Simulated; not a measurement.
CH₃BN₂O, SMILES N#CB(N)O, a rigid torsion scan

Computed with an electronic-structure code through its Python package.

Run as a notebook:

In [1]:
```python
import dft as az
from ase import Atoms
```

In [2]:
```python
atoms = Atoms(['N', 'C', 'B', 'N', 'O', 'H', 'H', 'H'], positions=[
    (1.8508, -1.8786, 1.1353),
    (0.9998, -1.1093, 0.708),
    (-0.0885, -0.1406, 0.1451),
    (0.4216, 1.2696, -0.2778),
    (-1.45, -0.5713, 0.0546),
    (-0.2241, 1.9456, 0.2856),
    (0.084, 1.3693, -1.2679),
    (-1.5015, -0.9419, -0.8387),
])
```

In [3]:
```python
# start the scan from a relaxed geometry
first = (
    az.Crystal.molecule_from_ase(atoms).calculation()
    .basis(gaussian='def2-SVP')
    .functional('r2SCAN')
    .scf(lower_state_search='standard')
    .relax(force_tolerance=0.02, max_steps=80)
)
atoms.positions = first.run(threads=1).report['positions_ang']
```

In [4]:
```python
start = atoms.get_dihedral(1, 2, 4, 7)
energies = {}
for turn in range(0, 360, 30):
    turned = atoms.copy()
    turned.set_dihedral(1, 2, 4, 7, start + turn, indices=[4, 7])
    calculation = az.Crystal.molecule_from_ase(turned).calculation()
    calculation = calculation.basis(gaussian='def2-SVP')
    calculation = calculation.functional('r2SCAN')
    calculation = calculation.scf(lower_state_search='standard')
    energies[round((start + turn) % 360)] = calculation.run(threads=1).report['free_energy_ev']
floor = min(energies.values())
print('dihedral C1-B2-O4-H7 (deg)   E - E(min) (kcal/mol)')
for angle, e in sorted(energies.items()):
    print(f'{angle:8d} {23.060548 * (e - floor):14.3f}  ' + '#' * int(30 * (e - floor) / max(max(energies.values()) - floor, 1e-9)))
```
```text
dihedral C1-B2-O4-H7 (deg)   E - E(min) (kcal/mol)
       0          0.000
      30          1.865  ######
      60          6.077  ####################
      90          9.070  ##############################
     120          8.183  ###########################
     150          5.067  ################
     180          3.472  ###########
     210          5.067  ################
     240          8.183  ###########################
     270          9.070  #############################
     300          6.076  ####################
     330          1.865  ######
```

Caveats:
- The settings weren't tested for convergence.
- The scan is rigid and the energies are electronic, in a modest basis. With rigid groups the curve can differ much from the relaxed path, the start wasn't checked as a minimum of this torsion, and equivalent turns needn't return to the same energy.
- It ran for 50 s on 1 thread of Intel(R) Xeon(R) 6975P-C (Granite Rapids), with other jobs on the host, peak memory 0.24 GiB.

(Lines on the test bed's own set-up are left out of the output.)
